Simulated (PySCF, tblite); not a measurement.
**C₆H₇BN₂: geometry, infrared bands and NMR shifts**

Aim: predict the infrared bands and NMR shifts of C₆H₇BN₂ (`CC#CCC#[N+][BH2-]C#N`).

Computed with tblite 0.8.0 and PySCF 2.14.0, with density-fitted response routines of our own, on a single molecule in the gas phase. Atoms are numbered from 0 throughout.

**1. The starting structure**

16 atoms, charge 0, multiplicity 1; geometry from: force field or distance geometry start.

Bonds of the start (Å): C0–C1 1.48, C1–C2 1.19, C2–C3 1.48, C3–C4 1.46, C4–N5 1.17, N5–B6 1.48, B6–C7 1.54, C7–N8 1.17, C0–H9 1.10, C0–H10 1.11, C0–H11 1.12, C3–H12 1.12, C3–H13 1.10, B6–H14 1.20, B6–H15 1.18.

**2. Relaxing the molecule with GFN2-xTB**

The job: settings as JSON, then the geometry in Å.

```
{"job": {"kind": "relax", "xc": "GFN2-xTB", "basis": "xTB"}, "charge": 0, "multiplicity": 1}
C      2.778100    -1.861100     1.213700
C      2.030500    -0.611900     0.961700
C      1.438800     0.403000     0.774000
C      0.693700     1.656200     0.518400
C     -0.567500     1.345400    -0.144700
N     -1.568100     1.106600    -0.691800
B     -2.841700     0.801100    -1.382300
C     -2.948200    -0.721700    -1.595500
N     -3.033100    -1.871800    -1.764200
H      3.747300    -1.815300     0.704800
H      2.925500    -1.988400     2.303400
H      2.181400    -2.719200     0.824400
H      0.477300     2.150000     1.504500
H      1.309600     2.320200    -0.112600
H     -3.757600     1.178200    -0.706500
H     -2.873500     1.355800    -2.418900
```

Started as:

```
$ OMP_NUM_THREADS=1 python probes_run.py task.json out
```

This one command runs all jobs of the session in turn.

Standard output:

```text
step      E/eV     max force
  0    -635.69500    2.433
  1    -635.48513    7.480
  2    -635.77678    1.076
  3    -635.75302    3.177
  4    -635.80336    0.246
  5    -635.81155    0.222
  6    -635.81768    0.933
  7    -635.82184    0.729
  8    -635.82706    0.242
  9    -635.83167    0.152
 10    -635.83511    0.245
 11    -635.83631    0.143
 12    -635.83708    0.075
 13    -635.83773    0.120
 14    -635.83828    0.105
 15    -635.83862    0.064
 16    -635.83890    0.059
 17    -635.83923    0.106
 18    -635.83962    0.107
 19    -635.83993    0.055
 20    -635.84009    0.024
 21    -635.84016    0.032
 22    -635.84022    0.031
 23    -635.84028    0.029
 24    -635.84035    0.029
 25    -635.84044    0.039
 26    -635.84055    0.053
 27    -635.84069    0.054
 28    -635.84089    0.048
 29    -635.84113    0.054
 30    -635.84139    0.050
 31    -635.84163    0.044
 32    -635.84187    0.041
 33    -635.84216    0.048
 34    -635.84246    0.053
 35    -635.84276    0.050
 36    -635.84308    0.051
 37    -635.84347    0.062
 38    -635.84389    0.059
 39    -635.84418    0.055
 40    -635.84430    0.038
 41    -635.84436    0.020
 42    -635.84440    0.024
 43    -635.84446    0.054
 44    -635.84452    0.024
 45    -635.84459    0.057
 46    -635.84470    0.069
 47    -635.84485    0.056
 48    -635.84505    0.050
 49    -635.84532    0.097
 50    -635.84574    0.166
 51    -635.84642    0.220
 52    -635.84735    0.222
 53    -635.84833    0.141
 54    -635.84910    0.073
 55    -635.84943    0.140
 56    -635.84938    0.158
 57    -635.84978    0.074
 58    -635.84991    0.073
 59    -635.85034    0.054
 60    -635.85049    0.036
 61    -635.85075    0.053
 62    -635.85093    0.065
 63    -635.85114    0.064
 64    -635.85136    0.050
 65    -635.85164    0.034
 66    -635.85189    0.030
 67    -635.85206    0.027
 68    -635.85217    0.028
 69    -635.85224    0.022
 70    -635.85229    0.019
 71    -635.85232    0.019
 72    -635.85234    0.011
 73    -635.85236    0.016
 74    -635.85236    0.014
 75    -635.85238    0.017
 76    -635.85239    0.016
 77    -635.85241    0.016
 78    -635.85242    0.012
 79    -635.85243    0.009
```

Relaxation path: (not every step is listed) (the energy doesn't fall at every step)

```
step  energy from step 0 (eV)  largest force (eV/Å)
   0                   0.0000                2.4332
   1                   0.2099                7.4804
   2                  -0.0818                1.0760
   3                  -0.0580                3.1765
   4                  -0.1084                0.2459
   5                  -0.1165                0.2215
   6                  -0.1227                0.9331
   7                  -0.1268                0.7294
   8                  -0.1321                0.2417
  14                  -0.1433                0.1052
  20                  -0.1451                0.0237
  26                  -0.1455                0.0527
  32                  -0.1469                0.0411
  38                  -0.1489                0.0592
  44                  -0.1495                0.0242
  50                  -0.1507                0.1656
  56                  -0.1544                0.1583
  62                  -0.1559                0.0649
  68                  -0.1572                0.0285
  74                  -0.1574                0.0137
  75                  -0.1574                0.0171
  76                  -0.1574                0.0163
  77                  -0.1574                0.0160
  78                  -0.1574                0.0117
  79                  -0.1574                0.0095
```

Distances of close pairs at the start and the end, largest changes first:

```
  bond  before (Å)  after (Å)  change (Å)
 C0–C1       1.477      1.443      -0.035
C3–H12       1.124      1.096      -0.028
C0–H11       1.115      1.089      -0.026
 C3–C4       1.458      1.437      -0.021
 C2–C3       1.480      1.459      -0.021
 C7–N8       1.166      1.148      -0.018
C0–H10       1.107      1.089      -0.018
 B6–C7       1.541      1.558      +0.017
```

The end geometry stands in the next job.

**3. Harmonic vibrations with GFN2-xTB**

The job: settings as JSON, then the geometry in Å.

```
{"job": {"kind": "ir", "xc": "GFN2-xTB", "basis": "xTB"}, "charge": 0, "multiplicity": 1}
C      2.480221    -1.876454     1.064794
C      1.859989    -0.586999     0.881852
C      1.366294     0.495941     0.743742
C      0.694725     1.775527     0.540130
C     -0.551438     1.510191    -0.124249
N     -1.526282     1.212668    -0.654868
B     -2.736930     0.714924    -1.330353
C     -2.520178    -0.827049    -1.386107
N     -2.365056    -1.963262    -1.430148
H      3.441918    -1.905595     0.554383
H      2.632293    -2.071140     2.125633
H      1.833898    -2.649012     0.650218
H      0.505173     2.263773     1.502812
H      1.311285     2.437687    -0.078365
H     -3.671547     1.001845    -0.650448
H     -2.761963     1.193996    -2.420437
```

Standard output:

```text
mode    cm-1     km/mol
  1      16.4      0.01
  2      22.5      3.33
  3      31.1      0.17
  4      83.0      1.98
  5     145.5      0.05
  6     204.8     10.17
  7     212.8      9.22
  8     262.3      0.02
  9     298.1      0.09
 10     306.2      6.14
 11     316.3      0.51
 12     317.0      3.60
 13     438.5      0.04
 14     491.5      9.75
 15     725.3     15.95
 16     770.6      2.00
 17     781.0      1.83
 18     810.6      4.96
 19     879.4      9.89
 20     919.9      1.51
 21    1018.2      1.95
 22    1024.6     47.87
 23    1024.7     25.66
 24    1057.3     80.64
 25    1109.4      1.27
 26    1141.2     12.45
 27    1190.2     16.91
 28    1259.7     34.15
 29    1381.5      9.92
 30    1387.0     11.67
 31    1444.2      6.66
 32    1444.3      8.46
 33    2352.9    196.09
 34    2383.3      5.20
 35    2416.2     30.95
 36    2448.1    134.03
 37    2452.5    187.86
 38    2919.6      2.44
 39    2934.6      6.38
 40    3013.2     16.34
 41    3014.7     15.09
 42    3019.3     11.99
```

The strongest bands and the atoms that carry them (share of the mass-weighted mode):

```
cm⁻¹  km/mol                                 atoms
1025    47.9           B6 21 %, H15 21 %, H14 18 %
1025    25.7  H10 22 %, H9 21 %, C0 12 %, H14 10 %
1057    80.6    N5 27 %, C3 22 %, B6 17 %, C4 14 %
1260    34.1           C3 43 %, H13 17 %, H12 17 %
2353   196.1                      C7 49 %, N8 36 %
2416    30.9                      C1 49 %, C2 48 %
2448   134.0                    H15 56 %, H14 35 %
2452   187.9                    H14 57 %, H15 36 %
```

**4. Nuclear shieldings: PBE0/pcSseg-1**

Settings changed since step 3:

```diff
@@ -1,2 +1,2 @@
-{"job": {"kind": "ir", "xc": "GFN2-xTB", "basis": "xTB"}, "charge": 0, "multiplicity": 1}
+{"job": {"kind": "nmr", "xc": "PBE0", "basis": "pcSseg-1"}, "charge": 0, "multiplicity": 1}
 C      2.480221    -1.876454     1.064794
```

Method: GIAO PBE0/pcSseg-1 NMR shielding, non-relativistic, gas phase.

Standard output:

```text
coarse grid: 14072 points
cycle   1  E = -366.4751977254  dE =  1.380e+00  |g| = 5.770e-01  |ddm| = 4.046e+00
cycle   2  E = -366.2925666388  dE =  1.826e-01  |g| = 1.091e+00  |ddm| = 1.390e+00
cycle   3  E = -366.5634101982  dE = -2.708e-01  |g| = 1.917e-01  |ddm| = 7.913e-01
cycle   4  E = -366.5703536116  dE = -6.943e-03  |g| = 8.218e-02  |ddm| = 1.968e-01
cycle   5  E = -366.5714452281  dE = -1.092e-03  |g| = 4.382e-02  |ddm| = 6.889e-02
cycle   6  E = -366.5718632655  dE = -4.180e-04  |g| = 8.081e-03  |ddm| = 2.922e-02
cycle   7  E = -366.5718746067  dE = -1.134e-05  |g| = 3.965e-03  |ddm| = 7.150e-03
cycle   8  E = -366.5718780135  dE = -3.407e-06  |g| = 9.889e-04  |ddm| = 3.029e-03
final grid: 138048 points
cycle   9  E = -366.6222542870  dE = -3.773e-05  |g| = 6.561e-03  |ddm| = 4.066e-02
cycle  10  E = -366.6222530535  dE =  1.233e-06  |g| = 7.167e-03  |ddm| = 1.264e-02
cycle  11  E = -366.6222640874  dE = -1.103e-05  |g| = 2.553e-03  |ddm| = 6.374e-03
cycle  12  E = -366.6222656373  dE = -1.550e-06  |g| = 2.512e-04  |ddm| = 1.791e-03
cycle  13  E = -366.6222656483  dE = -1.104e-08  |g| = 1.198e-04  |ddm| = 2.330e-04
cycle  14  E = -366.6222656507  dE = -2.349e-09  |g| = 6.272e-05  |ddm| = 1.064e-04
cycle  15  E = -366.6222656515  dE = -8.558e-10  |g| = 1.277e-05  |ddm| = 4.319e-05
converged SCF energy = -366.6222656515

GIAO shielding tensors (ppm)
atom      isotropic    diamagn.    paramagn.     s11        s22        s33       span
  0 C      182.512     254.692     -72.180    174.575    174.590    198.372     23.797
  1 C       91.387     266.028    -174.640      0.333      6.895    266.934    266.601
  2 C      120.985     267.489    -146.504     41.710     45.434    275.812    234.103
  3 C      175.998     255.301     -79.303    164.208    176.818    186.968     22.761
  4 C       69.471     273.257    -203.786    -23.011    -21.872    253.297    276.307
  5 N       43.655     335.367    -291.712   -105.202    -78.114    314.280    419.482
  6 B      142.040     191.933     -49.893    133.835    134.370    157.915     24.080
  7 C       55.087     263.845    -208.758    -62.343    -62.289    289.892    352.235
  8 N      -62.638     341.787    -404.424   -241.965   -233.497    287.550    529.516
  9 H       29.620      27.612       2.008     24.546     27.582     36.733     12.187
 10 H       29.615      27.659       1.955     24.539     27.588     36.717     12.178
 11 H       29.293      33.191      -3.898     23.968     28.116     35.794     11.826
 12 H       28.033      28.058      -0.025     22.834     26.545     34.719     11.886
 13 H       28.039      28.022       0.018     22.839     26.543     34.736     11.898
 14 H       29.372      28.578       0.795     26.055     29.131     32.931      6.876
 15 H       29.366      28.571       0.795     26.050     29.126     32.921      6.872
```

It took 51 s on 1 thread of Arm Neoverse N1, shared host; peak memory 0.83 GiB.

Shifts follow as δ = σ(reference) − σ, with reference shieldings (ppm) from runs at the same level and on the same kind of geometry: 1H TMS 31.72, 13C TMS 186.9, 15N NH3 267.7, 11B BF3·OEt2 100.1. The references are single molecules in the gas phase, so shifts against H2O, NH3, PH3, H3PO4 or CFCl3 are not on the usual liquid scales and can be off by tens of ppm. Atoms listed in one row are averaged.

```
       atoms                              environment  σ (ppm)  δ (ppm)  δ scaled to CDCl3
          C7                           nitrile carbon     55.1    131.8              126.8
          C4                    nitrilium-type carbon     69.5    117.5              112.7
          C1                            alkyne carbon     91.4     95.5               91.3
          C2                            alkyne carbon    121.0     65.9               62.4
          C3                   sp3 CH2 α to a nitrile    176.0     10.9                8.8
          C0                propargylic methyl carbon    182.5      4.4                2.4
    H12, H13    hydrogen on an sp3 CH2 α to a nitrile    28.04     3.68               3.58
    H14, H15       hydrogen on a boron bonded to C, N    29.37     2.35                  –
H9, H10, H11  hydrogen on a propargylic methyl carbon    29.51     2.21               2.19
          N8                         nitrile nitrogen    -62.6    330.4                  –
          N5         donor nitrogen of a Lewis adduct     43.7    224.1                  –
          B6                boron bonded to C, N, 2 H    142.0    -42.0                  –
```

The scaled column applies a straight-line fit of computed shieldings to shifts measured in CDCl3 (root-mean-square error 0.16 ppm for H, 1.9 ppm for C).

Charges from the same density, by scheme (e):

```
atoms  Mulliken    IAO  Hirshfeld  ESP fit
   C0     -0.19  -0.44      -0.09    -0.54
   C1     -0.13   0.02      -0.01     0.10
   C2     -0.16  -0.10      -0.07    -0.13
   C3     -0.12  -0.29      -0.01    -0.37
   C4      0.30   0.26       0.20     0.39
   N5     -0.28   0.04       0.01    -0.07
   B6      0.08  -0.29      -0.02    -0.21
   C7     -0.08   0.06      -0.01     0.36
   N8     -0.29  -0.28      -0.27    -0.53
```

Mayer bond orders: C0–C1 1.23, C1–C2 2.55, C2–C3 1.11, C3–C4 1.04, C4–N5 2.61, N5–B6 0.74, B6–C7 0.87, C7–N8 2.98.

**5. Results**

| quantity | value |
| --- | --- |
| strongest single infrared mode (GFN2-xTB) | 2353 cm⁻¹, 196 km/mol |
| zero-point energy (GFN2-xTB) | 70.7 kcal/mol |
| 13C shifts against TMS (PBE0/pcSseg-1) | 131.8, 117.5, 95.5, 65.9, 10.9, 4.4 ppm |
| 1H shifts against TMS (PBE0/pcSseg-1, means over atoms taken as alike) | 3.68, 2.35, 2.21 ppm |
| 15N shifts against NH3 (PBE0/pcSseg-1) | 330.4, 224.1 ppm |
| 11B shifts against BF3·OEt2 (PBE0/pcSseg-1) | -42.0 ppm |

**Reading.** The optimisation took 79 steps and gained 0.157 eV; among the close pairs (by a distance rule), C0–C1 changed most, from 1.477 to 1.443 Å. All 42 modes are real, so the xTB geometry is a minimum. The strongest single mode, at 2353 cm⁻¹, moves mainly C7 and N8. Unscaled tight-binding wavenumbers are off by several per cent, some by more. Its intensities can rank the bands wrongly. At PBE0/pcSseg-1: The widest tensor belongs to N8: span 530 ppm, with a paramagnetic part of -404 ppm.
